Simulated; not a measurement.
# Hf2Ge: what a guessed cell relaxes into, part 2 of 3

Aim: relax a trial structure of Hf2Ge and see where it ends.

DFT PBE, scalar-relativistic, plane waves, PAW. The steps go on from the part before.

### 3 Rough relaxation on the coarse mesh

input.yaml

```yaml
crystal:
  lattice:
    - [3.78451217, 0.0, 0.0]
    - [-1.89225608, 3.27748368, 0.0]
    - [0.0, 0.0, 3.82210482]
  atoms:
    - { symbol: Hf, position: [0.33333333, 0.66666667, 0.5] }
    - { symbol: Hf, position: [0.66666667, 0.33333333, 0.5] }
    - { symbol: Ge, position: [0.0, 0.0, 0.0] }
basis:
  ecutwfc: 420
kpoints:
  mp_grid: { grid: [6, 6, 4] }
hamiltonian:
  xc: pbe
scf:
  occupations: { method: gaussian, width: 0.1 }
  lower_state_search: "off"
output:
  forces: true
  stress: true
  eigenvalues: true
relax:
  adjacent_minimum: "off"
  f_tol: 0.04
  max_steps: 70
  cell: { stress_tol: 0.4 }
```

Run with:

```bash
$ dft run input.yaml --threads 1 --pin off --max-ram 2560MiB --backend cpu --events-out ev --progress --plain --runs-dir out
```

Log:

```text
Warning: RAYON_NUM_THREADS=1 ignored (pool sized by the plan → 1); use --threads N
Engine: dft, x86_64-unknown-linux-gnu
Pseudopotentials: kind: paw
Pseudopotential: Hf, paw, valence charge 26, recommended cutoff 420 eV (normal), Hf.paw
Pseudopotential: Ge, paw, valence charge 14, recommended cutoff 420 eV (normal), Ge.paw
Functional definition: PBE
  parameter kappa = 0.804
  parameter beta = 0.06672455060314922
  exchange = pbe_x(kappa = kappa, mu = beta*pi^2/3)
  correlation = pbe_c(beta = beta)
Crystal: 3 atoms, lattice volume = 47.408 Å³
Basis set: ecut = 420 eV, 913 PW (Γ), exchange–correlation on 54×54×54 points (8 copies of the dense FFT grid, shifted against one another)
Bands: 40, of which v1, the nominal top of the filled ones, is band 33 counted from 1 (32 counted from 0)
Symmetry: 24 space group operations
Space group: P6/mmm (ITA 191), of the structure as read, at distance tolerance 3.6e-5 Å
k-points: 21 of 144
Non-local potential: Hf, projectors of the file, l = 0: 3, l = 1: 2, l = 2: 2, l = 3: 3
Non-local potential: Ge, projectors of the file, l = 0: 2, l = 1: 2, l = 2: 3, l = 3: 1
PAW form: soft (Blöchl's): semilocal exchange-correlation on the pseudo side does not see the compensation charge
PAW one-centre angular grid: Hf, 590 points (default); XC on 64 Gauss nodes
PAW one-centre angular grid: Ge, 590 points (default); XC on 64 Gauss nodes
Initial density: superposition of atomic densities (neutral atoms: chi_scale 0, normalization atom), corrected by the library's trained network
Initial wavefunctions: pseudopotential atomic-orbital guess
Functional: x = pbe(κ = 0.804, μ = 0.2195149727645171), c = pbe(β = 0.06672455060314922)
SCF iter   1: F=—  HF=-35729.612096 eV  |F-HF|=—  |Δ(HF+E_count)|=         —  Δρ=1.32e-2  dr2=6.79e-2  ethr=1.77e-3  ⟨swp⟩=5.4  Hψ=2906  notcnv=0  defer=2
preconditioner: auto → Kerker (q_TF=auto, 2.883 Å⁻¹)  [metal: Δε(μ)=0.062 eV  Ē_g=19.617 eV  σ=0.100 eV  W_gap=0.33  n_scr=20 (ndim 8)  ℏωp=42.5 eV  f_vac=0.000  D(μ)=1.94/eV (n_scr^D=20)]
SCF iter   2: F=—  HF=-35729.577026 eV  |F-HF|=—  |Δ(HF+E_count)|=   3.51e-2  Δρ=8.06e-3  dr2=2.45e-2  ethr=1.03e-4  ⟨swp⟩=1.8  Hψ=1128  notcnv=0  defer=2
preconditioner: auto → Resta (q_TF=auto, 2.883 Å⁻¹)  ε∞=5.7  [insulator: Δε(μ)=0.186 eV  Ē_g=19.603 eV  σ=0.100 eV  W_gap=0.64  n_scr=20 (ndim 8)  ℏωp=42.5 eV  f_vac=0.000  D(μ)=2.00/eV (n_scr^D=20)  ε∞_Penn≈5.7]
SCF iter   3: F=—  HF=-35729.582561 eV  |F-HF|=—  |Δ(HF+E_count)|=   5.54e-3  Δρ=2.81e-3  dr2=4.39e-3  ethr=3.71e-5  ⟨swp⟩=2.2  Hψ=1442  notcnv=0  defer=2
SCF iter   4: F=—  HF=-35729.577788 eV  |F-HF|=—  |Δ(HF+E_count)|=   4.77e-3  Δρ=1.12e-3  dr2=5.12e-4  ethr=6.65e-6  ⟨swp⟩=2.1  Hψ=1476  notcnv=0  defer=4
SCF iter   5: F=—  HF=-35729.577568 eV  |F-HF|=—  |Δ(HF+E_count)|=   2.20e-4  Δρ=4.40e-4  dr2=8.73e-5  ethr=7.75e-7  ⟨swp⟩=2.4  Hψ=1528  notcnv=0  defer=4
SCF iter   6: F=—  HF=-35729.577499 eV  |F-HF|=—  |Δ(HF+E_count)|=   6.93e-5  Δρ=1.25e-4  dr2=5.15e-6  ethr=1.32e-7  ⟨swp⟩=2.1  Hψ=1458  notcnv=0  defer=5
SCF iter   7: F=—  HF=-35729.577457 eV  |F-HF|=—  |Δ(HF+E_count)|=   4.22e-5  Δρ=4.26e-5  dr2=7.25e-7  ethr=7.80e-9  ⟨swp⟩=3.1  Hψ=1638  notcnv=0  defer=5
SCF iter   8: F=—  HF=-35729.577457 eV  |F-HF|=—  |Δ(HF+E_count)|=   5.56e-7  Δρ=1.60e-5  dr2=1.20e-7  ethr=1.10e-9  ⟨swp⟩=2.2  Hψ=1361  notcnv=0  defer=5
SCF iter   9: F=-35729.577457 eV  HF=-35729.577457 eV  |F-HF|=9.46e-11  |Δ(HF+E_count)|=   1.93e-7  Δρ=2.29e-6  dr2=2.35e-9  ethr=1.52e-10  ⟨swp⟩=11.0  Hψ=4406  notcnv=0
SCF 1 converged in 9 iterations: F = -35729.577457 eV  dr2 = 2.35e-9
relax step   1: F+E_penalty+E_count = -35729.57745693 eV  Δ(F+E_penalty+E_count) = +0.000e0 eV  max|allowed force component| = 1.480e-16 eV/Å  Δτ_max = 0.0000 Å  P = +67.787 GPa  Ω = 47.408 Å³  (9 SCF iters, dr2 threshold 1.00e-7 eV, accepted)
Crystal: 3 atoms, lattice volume = 51.876 Å³
Basis set: ecut = 420 eV, 1021 PW (Γ), exchange–correlation on 54×54×54 points (8 copies of the dense FFT grid, shifted against one another)
Initial density: handed on by an earlier stage of this run
Initial wavefunctions: those handed on with the density
iter 1 solved again at ethr=6.09e-4 eV; its pass at ethr=3.10e-3 eV (dr2=4.02e-1 eV) is discarded
SCF iter   1: F=—  HF=-35732.155537 eV  |F-HF|=—  |Δ(HF+E_count)|=         —  Δρ=1.80e-2  dr2=4.09e-1  ethr=6.09e-4  ⟨swp⟩=1.8  Hψ=4164  notcnv=0
preconditioner: auto → Kerker (q_TF=auto, 2.840 Å⁻¹)  [metal: Δε(μ)=0.054 eV  Ē_g=19.196 eV  σ=0.100 eV  W_gap=0.30  n_scr=20 (ndim 8)  ℏωp=40.6 eV  f_vac=0.000  D(μ)=3.36/eV (n_scr^D=28)]
SCF iter   2: F=—  HF=-35732.081788 eV  |F-HF|=—  |Δ(HF+E_count)|=   7.37e-2  Δρ=9.49e-3  dr2=1.17e-1  ethr=6.09e-4  ⟨swp⟩=2.0  Hψ=1007  notcnv=0
preconditioner: auto → Resta (q_TF=auto, 2.840 Å⁻¹)  ε∞=5.5  [insulator: Δε(μ)=0.137 eV  Ē_g=19.153 eV  σ=0.100 eV  W_gap=0.51  n_scr=20 (ndim 8)  ℏωp=40.6 eV  f_vac=0.000  D(μ)=3.64/eV (n_scr^D=28)  ε∞_Penn≈5.5]
SCF iter   3: F=—  HF=-35732.052127 eV  |F-HF|=—  |Δ(HF+E_count)|=   2.97e-2  Δρ=2.32e-3  dr2=2.50e-3  ethr=1.77e-4  ⟨swp⟩=2.0  Hψ=1366  notcnv=0  defer=3
SCF iter   4: F=—  HF=-35732.050686 eV  |F-HF|=—  |Δ(HF+E_count)|=   1.44e-3  Δρ=1.05e-3  dr2=6.05e-4  ethr=3.79e-6  ⟨swp⟩=2.0  Hψ=1636  notcnv=0  defer=4
SCF iter   5: F=—  HF=-35732.050566 eV  |F-HF|=—  |Δ(HF+E_count)|=   1.20e-4  Δρ=4.97e-4  dr2=1.48e-4  ethr=9.17e-7  ⟨swp⟩=2.0  Hψ=1497  notcnv=0  defer=4
SCF iter   6: F=—  HF=-35732.050438 eV  |F-HF|=—  |Δ(HF+E_count)|=   1.28e-4  Δρ=1.40e-4  dr2=9.84e-6  ethr=2.24e-7  ⟨swp⟩=2.0  Hψ=1327  notcnv=0  defer=4
SCF iter   7: F=—  HF=-35732.050433 eV  |F-HF|=—  |Δ(HF+E_count)|=   5.11e-6  Δρ=5.64e-5  dr2=1.16e-6  ethr=1.49e-8  ⟨swp⟩=2.0  Hψ=1357  notcnv=0  defer=4
SCF iter   8: F=—  HF=-35732.050433 eV  |F-HF|=—  |Δ(HF+E_count)|=   2.90e-7  Δρ=1.50e-5  dr2=8.69e-8  ethr=4.55e-10  ⟨swp⟩=8.2  Hψ=4227  notcnv=0
SCF iter   9: F=-35732.050433 eV  HF=-35732.050433 eV  |F-HF|=4.89e-9  |Δ(HF+E_count)|=   8.16e-9  Δρ=4.14e-6  dr2=6.17e-9  ethr=1.32e-10  ⟨swp⟩=4.2  Hψ=3009  notcnv=0
SCF 2 converged in 9 iterations: F = -35732.050433 eV  dr2 = 6.17e-9
relax step   2: F+E_penalty+E_count = -35732.05043325 eV  Δ(F+E_penalty+E_count) = -2.473e0 eV  max|allowed force component| = 2.467e-16 eV/Å  Δτ_max = 0.0000 Å  P = +39.033 GPa  Ω = 51.876 Å³  energy of the carried Pulay correction = -8.961e-3 eV  (9 SCF iters, dr2 threshold 3.00e-7 eV, accepted)
Crystal: 3 atoms, lattice volume = 55.018 Å³
Basis set: ecut = 420 eV, 1051 PW (Γ), exchange–correlation on 54×54×54 points (8 copies of the dense FFT grid, shifted against one another)
iter 1 solved again at ethr=2.40e-4 eV; its pass at ethr=3.10e-3 eV (dr2=1.59e-1 eV) is discarded
SCF iter   1: F=—  HF=-35733.908176 eV  |F-HF|=—  |Δ(HF+E_count)|=         —  Δρ=1.28e-2  dr2=1.59e-1  ethr=2.40e-4  ⟨swp⟩=1.3  Hψ=4748  notcnv=0
preconditioner: auto → Kerker (q_TF=auto, 2.812 Å⁻¹)  [metal: Δε(μ)=0.006 eV  Ē_g=18.899 eV  σ=0.100 eV  W_gap=0.03  n_scr=20 (ndim 8)  ℏωp=39.4 eV  f_vac=0.000  D(μ)=4.22/eV (n_scr^D=46)]
SCF iter   2: F=—  HF=-35733.877862 eV  |F-HF|=—  |Δ(HF+E_count)|=   3.03e-2  Δρ=7.44e-3  dr2=5.49e-2  ethr=2.40e-4  ⟨swp⟩=1.3  Hψ=866  notcnv=0
SCF iter   3: F=—  HF=-35733.864534 eV  |F-HF|=—  |Δ(HF+E_count)|=   1.33e-2  Δρ=1.62e-3  dr2=1.48e-3  ethr=8.32e-5  ⟨swp⟩=2.1  Hψ=1655  notcnv=0
SCF iter   4: F=—  HF=-35733.863700 eV  |F-HF|=—  |Δ(HF+E_count)|=   8.34e-4  Δρ=8.79e-4  dr2=6.21e-4  ethr=2.24e-6  ⟨swp⟩=2.2  Hψ=1658  notcnv=0
SCF iter   5: F=—  HF=-35733.863574 eV  |F-HF|=—  |Δ(HF+E_count)|=   1.26e-4  Δρ=3.84e-4  dr2=1.47e-4  ethr=9.41e-7  ⟨swp⟩=2.0  Hψ=1205  notcnv=0
SCF iter   6: F=—  HF=-35733.863482 eV  |F-HF|=—  |Δ(HF+E_count)|=   9.16e-5  Δρ=1.31e-4  dr2=1.18e-5  ethr=2.23e-7  ⟨swp⟩=2.0  Hψ=1413  notcnv=0
SCF iter   7: F=—  HF=-35733.863479 eV  |F-HF|=—  |Δ(HF+E_count)|=   3.68e-6  Δρ=5.71e-5  dr2=1.86e-6  ethr=1.79e-8  ⟨swp⟩=2.0  Hψ=1494  notcnv=0
SCF iter   8: F=-35733.863478 eV  HF=-35733.863478 eV  |F-HF|=7.23e-8  |Δ(HF+E_count)|=   2.44e-7  Δρ=1.47e-5  dr2=9.83e-8  ethr=4.55e-10  ⟨swp⟩=7.4  Hψ=4293  notcnv=0
SCF 3 converged in 8 iterations: F = -35733.863478 eV  dr2 = 9.83e-8
relax step   3: F+E_penalty+E_count = -35733.86347830 eV  Δ(F+E_penalty+E_count) = -1.813e0 eV  max|allowed force component| = 2.220e-16 eV/Å  Δτ_max = 0.0000 Å  P = +23.154 GPa  Ω = 55.018 Å³  energy of the carried Pulay correction = -1.586e-2 eV  (8 SCF iters, dr2 threshold 3.00e-7 eV, accepted)
[... from here on, the SCF cycles and remarks between the steps are left out ...]
relax step   4: F+E_penalty+E_count = -35735.18705394 eV  Δ(F+E_penalty+E_count) = -1.324e0 eV  max|allowed force component| = 2.097e-16 eV/Å  Δτ_max = 0.0000 Å  P = +12.033 GPa  Ω = 57.146 Å³  energy of the carried Pulay correction = -2.127e-2 eV  (8 SCF iters, dr2 threshold 3.00e-7 eV, accepted)
relax step   5: F+E_penalty+E_count = -35735.90210066 eV  Δ(F+E_penalty+E_count) = -7.150e-1 eV  max|allowed force component| = 7.401e-17 eV/Å  Δτ_max = 0.0000 Å  P = +5.282 GPa  Ω = 57.763 Å³  energy of the carried Pulay correction = -2.413e-2 eV  (8 SCF iters, dr2 threshold 3.00e-7 eV, accepted)
relax step   6: F+E_penalty+E_count = -35736.34291498 eV  Δ(F+E_penalty+E_count) = -4.408e-1 eV  max|allowed force component| = 7.401e-17 eV/Å  Δτ_max = 0.0000 Å  P = +2.566 GPa  Ω = 57.041 Å³  energy of the carried Pulay correction = -2.471e-2 eV  (9 SCF iters, dr2 threshold 3.00e-7 eV, accepted)
relax step   7: F+E_penalty+E_count = -35736.53000894 eV  Δ(F+E_penalty+E_count) = -1.871e-1 eV  max|allowed force component| = 8.789e-17 eV/Å  Δτ_max = 0.0000 Å  P = +2.029 GPa  Ω = 55.651 Å³  energy of the carried Pulay correction = -2.408e-2 eV  (8 SCF iters, dr2 threshold 3.00e-7 eV, accepted)
relax step   8: F+E_penalty+E_count = -35736.53524273 eV  Δ(F+E_penalty+E_count) = -5.234e-3 eV  max|allowed force component| = 1.419e-16 eV/Å  Δτ_max = 0.0000 Å  P = +0.926 GPa  Ω = 55.957 Å³  energy of the carried Pulay correction = -2.474e-2 eV  (6 SCF iters, dr2 threshold 3.00e-7 eV, accepted)
relax step   9: F+E_penalty+E_count = -35736.53579306 eV  Δ(F+E_penalty+E_count) = -5.503e-4 eV  max|allowed force component| = 9.252e-17 eV/Å  Δτ_max = 0.0000 Å  P = +0.008 GPa  Ω = 56.275 Å³  energy of the carried Pulay correction = -2.530e-2 eV  (5 SCF iters, dr2 threshold 3.00e-7 eV, accepted)
relax step  10: F+E_penalty+E_count = -35736.78884515 eV  Δ(F+E_penalty+E_count) = -2.531e-1 eV  max|allowed force component| = 8.327e-17 eV/Å  Δτ_max = 0.0000 Å  P = +5.901 GPa  Ω = 56.275 Å³  stress off target by 8.58e0 GPa  SCF on the basis re-selected at this cell (its energy is not comparable with the rows above)  (9 SCF iters)
relax step  11: F+E_penalty+E_count = -35736.86949668 eV  Δ(F+E_penalty+E_count) = -8.065e-2 eV  max|allowed force component| = 1.018e-16 eV/Å  Δτ_max = 0.0000 Å  P = +2.355 GPa  Ω = 58.097 Å³  energy of the carried Pulay correction = -7.921e-4 eV  (7 SCF iters, dr2 threshold 3.00e-7 eV, accepted)
relax step  12: F+E_penalty+E_count = -35736.87517695 eV  Δ(F+E_penalty+E_count) = -5.680e-3 eV  max|allowed force component| = 1.480e-16 eV/Å  Δτ_max = 0.0000 Å  P = -1.507 GPa  Ω = 60.476 Å³  energy of the carried Pulay correction = -1.973e-3 eV  (6 SCF iters, dr2 threshold 3.00e-7 eV, accepted)
relax step  13: F+E_penalty+E_count = -35736.88143778 eV  Δ(F+E_penalty+E_count) = -6.261e-3 eV  max|allowed force component| = 8.327e-17 eV/Å  Δτ_max = 0.0000 Å  P = -0.054 GPa  Ω = 59.523 Å³  energy of the carried Pulay correction = -1.471e-3 eV  (5 SCF iters, dr2 threshold 3.00e-7 eV, accepted)
Basis set: ecut = 420 eV, 1155 PW (Γ), exchange–correlation on 72×72×40 points (8 copies of the dense FFT grid, shifted against one another)
iter 1 solved again at ethr=2.56e-8 eV; its pass at ethr=3.10e-3 eV (dr2=1.69e-5 eV) is discarded
SCF iter   1: F=—  HF=-35736.880811 eV  |F-HF|=—  |Δ(HF+E_count)|=         —  Δρ=1.01e-3  dr2=1.36e-5  ethr=2.56e-8  ⟨swp⟩=3.1  Hψ=5081  notcnv=0
preconditioner: auto → Resta (q_TF=auto, 2.776 Å⁻¹)  ε∞=5.2  [insulator: Δε(μ)=0.133 eV  Ē_g=18.512 eV  σ=0.100 eV  W_gap=0.58  n_scr=26 (ndim 8)  ℏωp=37.9 eV  f_vac=0.000  D(μ)=2.19/eV (n_scr^D=8)  ε∞_Penn≈5.2]
SCF iter   2: F=—  HF=-35736.882125 eV  |F-HF|=—  |Δ(HF+E_count)|=   1.31e-3  Δρ=5.14e-4  dr2=3.79e-6  ethr=2.06e-8  ⟨swp⟩=2.0  Hψ=1166  notcnv=0
SCF iter   3: F=—  HF=-35736.882510 eV  |F-HF|=—  |Δ(HF+E_count)|=   3.85e-4  Δρ=1.65e-4  dr2=4.43e-7  ethr=5.75e-9  ⟨swp⟩=2.0  Hψ=1262  notcnv=0
SCF iter   4: F=—  HF=-35736.882554 eV  |F-HF|=—  |Δ(HF+E_count)|=   4.40e-5  Δρ=3.68e-6  dr2=4.80e-9  ethr=6.71e-10  ⟨swp⟩=2.0  Hψ=1246  notcnv=0
SCF iter   5: F=-35736.882554 eV  HF=-35736.882554 eV  |F-HF|=3.06e-10  |Δ(HF+E_count)|=   3.78e-9  Δρ=1.90e-6  dr2=1.16e-9  ethr=2.91e-12  ⟨swp⟩=5.1  Hψ=3264  notcnv=0
SCF 14 converged in 5 iterations: F = -35736.882554 eV  dr2 = 1.16e-9
relax step  14: F+E_penalty+E_count = -35736.88255355 eV  Δ(F+E_penalty+E_count) = -1.116e-3 eV  max|allowed force component| = 1.480e-16 eV/Å  Δτ_max = 0.0000 Å  P = -0.084 GPa  Ω = 59.523 Å³  stress off target by 1.19e-1 GPa  SCF on the basis re-selected at this cell (its energy is not comparable with the rows above)  (5 SCF iters)
basis re-selected at this cell: Δ(F+E_penalty+E_count) = -1.116e-3 eV, ΔP = -0.030 GPa vs the last step (what re-selecting the basis moved, of the pressure what is left beyond the Pulay correction that the steps carried, after the strain that the cell walked since its last selection, with what the two solves' SCF thresholds leave and, on support functions, any second-order correction that the steps lacked; it is no measure of the basis error at this ecutwfc). The dense FFT grid was sized anew with the basis: this SCF ran on 36×36×20 points, the steps before it on 32×32×20, so part of this shift can come from that change (see relax.cell in the input reference). This SCF's stress stands 1.19e-1 GPa from its target on what of the cell is left free (relax.cell.stress_tol is 4.00e-1 GPa) and its largest allowed force component is 1.48e-16 eV/Å (relax.f_tol is 4.00e-2 eV/Å): within both
SCF converged after 5 iterations
Free energy (F): -35736.882554 eV
Harris-Foulkes:  -35736.882554 eV  (|F-HF|=3.06e-10)
Internal energy: -35736.871626 eV  (E = F + TS)
E sigma→0 (E₀):  -35736.877090 eV
Entropy (-TS):   -0.010927 eV (-3.642 meV/atom)
Fermi energy:    18.619155 eV
--- Per-component energies (eV) ---
  E_band       = 1.264704
  E_kinetic    = 966.834199
  E_local      = -12436.170681  (includes V_loc(G=0)·N_el)
  E_nonlocal   = -2070.170201
  E_hartree    = 5805.969836
  E_xc         = -677.405552
  E_vxc        = -599.464084  (∫ρ·V_xc dr)
  E_paw        = -15876.898394  (= ΣΔE_a)
  E_vpaw       = 2528.295191  (= ΣTr[D̂ρ^β])
  E_aug_tail   = 0.000311  (compensation charges beyond the density's cutoff)
  E_ewald      = -11449.031144
  E_smearing   = -0.010927  (= −TS)
  E_closure    = -0.000000  (closes the sum)
  Σ components = -35736.882554   (vs F -35736.882554, Δ=0.00e0)
--- Forces (eV/Å), atoms counted from 1 ---
  atom   1  Hf     0.00000000    -0.00000000    -0.00000000
  atom   2  Hf    -0.00000000     0.00000000     0.00000000
  atom   3  Ge     0.00000000    -0.00000000     0.00000000
  max |Σ_I F_I| component: 4.21e-30 eV/Å
--- Stress (GPa, compression-positive) ---
       -0.118526      -0.000000       0.000000
        0.000000      -0.118526      -0.000000
        0.000000      -0.000000      -0.014888
  P = ⅓ Tr σ = -0.0840 GPa (-0.840 kbar)
--- Band table (eV; the first three rows and the last of 21) ---
  k-point 0: bands = ["-43.1988", "-43.0537", "-12.3294", "-12.3294", "-11.4991", "-11.4757", "-11.4757", "-11.3088", "-6.1370", "-6.0496", "-6.0496", "-6.0213", "-6.0213", "6.8267", "6.8533", "6.8619", "6.8619", "6.9025", "6.9025", "6.9070", "6.9070", "6.9216", "6.9216", "6.9357", "6.9717", "6.9717", "6.9856", "7.7996", "15.2075", "15.2075", "15.7401", "17.6271", "18.5923", "18.9887", "18.9887", "21.8978", "21.8978", "23.7561", "23.7561", "24.1953"]
  k-point 1: bands = ["-43.1703", "-43.0265", "-12.2712", "-12.2712", "-11.9689", "-11.7327", "-11.4322", "-11.4322", "-6.0820", "-6.0686", "-6.0686", "-6.0209", "-6.0209", "6.8367", "6.8553", "6.8865", "6.8866", "6.8866", "6.8966", "6.8966", "6.9089", "6.9089", "6.9333", "6.9333", "6.9389", "6.9721", "6.9724", "8.9769", "15.9809", "15.9809", "16.9420", "17.7707", "17.7707", "18.1837", "20.5731", "20.5731", "20.5796", "21.4280", "21.4280", "21.6213"]
  k-point 2: bands = ["-43.1416", "-42.9993", "-12.4078", "-12.2122", "-12.2122", "-12.1327", "-11.3883", "-11.3883", "-6.0874", "-6.0874", "-6.0270", "-6.0205", "-6.0205", "6.8424", "6.8457", "6.8573", "6.8816", "6.8816", "6.8980", "6.8980", "6.9023", "6.9232", "6.9232", "6.9595", "6.9595", "6.9724", "6.9731", "11.6449", "13.0724", "16.5369", "16.5369", "17.3803", "17.3803", "19.1785", "19.1785", "20.6401", "20.6401", "21.0645", "22.2635", "24.9249"]
  k-point 20: bands = ["-43.0708", "-43.0708", "-12.3203", "-12.2707", "-12.2707", "-11.8085", "-11.8085", "-11.2685", "-6.0879", "-6.0879", "-6.0279", "-6.0187", "-6.0187", "6.8534", "6.8620", "6.8620", "6.8964", "6.8964", "6.9073", "6.9073", "6.9098", "6.9098", "6.9173", "6.9273", "6.9573", "6.9573", "6.9664", "11.2295", "14.3118", "15.6672", "15.6672", "18.1493", "18.1493", "18.2771", "19.6196", "21.2396", "21.2396", "21.7807", "23.0265", "23.0265"]
--- Relaxed structure (12 steps of the walk, 12 accepted, 2 SCFs on fresh bases) ---
  F+E_penalty+E_count = -35736.88255355 eV   max|allowed force component| = 1.480e-16 eV/Å   (the final SCF, on the basis selected at the relaxed cell)
  cell:  # Å, volume = 59.5228 Å³
    - [4.845848914119808, -3.6963183244265692e-9, 2.6516033150697742e-33]
    - [-2.4229244538587986, 4.196628264377148, 7.089440191699745e-34]
    - [2.3728604047643537e-33, 2.3728604047643537e-33, 2.9269341853461888]
  atoms:
    - { symbol: Hf, position: [0.33333333333333337, 0.6666666666666665, 0.49999999999999994] }
    - { symbol: Hf, position: [0.6666666666666667, 0.3333333333333333, 0.49999999999999994] }
    - { symbol: Ge, position: [-2.0559587542124173e-34, 9.752935580524783e-35, -1.1516917938876834e-34] }
```

Run time: 87 s. Hardware: 1 thread of AMD EPYC (Zen 3), shared host; peak memory 0.4 GiB.

Step by step:

```csv
step,energy from step 1 (eV/cell),largest force component (eV/Å),pressure (GPa),volume (Å³)
1,0.0000,0.0000,67.79,47.41
2,-2.4730,0.0000,39.03,51.88
3,-4.2860,0.0000,23.15,55.02
4,-5.6096,0.0000,12.03,57.15
5,-6.3246,0.0000,5.28,57.76
6,-6.7655,0.0000,2.57,57.04
7,-6.9526,0.0000,2.03,55.65
8,-6.9578,0.0000,0.93,55.96
9,-6.9583,0.0000,0.01,56.27
10,-7.2114,0.0000,5.90,56.27
11,-7.2920,0.0000,2.36,58.10
12,-7.2977,0.0000,-1.51,60.48
13,-7.3040,0.0000,-0.05,59.52
14,-7.3051,0.0000,-0.08,59.52
```

Step 1 is the start. Steps 10, 14 each repeat the geometry before them on a plane-wave basis chosen anew, so the energy can jump there without any move.

|  | before | after | change |
| --- | --- | --- | --- |
| a (Å) | 3.785 | 4.846 | +28.0 % |
| b (Å) | 3.785 | 4.846 | +28.0 % |
| c (Å) | 3.822 | 2.927 | -23.4 % |
| volume (Å³/atom) | 15.80 | 19.84 | +25.6 % |
| shortest distance (Å) | 2.185 | 2.798 | +28.0 % |
| space group (0.01 Å) | P6/mmm | P6/mmm | same |

The run keeps the 24 symmetry operations of the start, so it could not have lowered the symmetry.

[end of part 2 of 3]
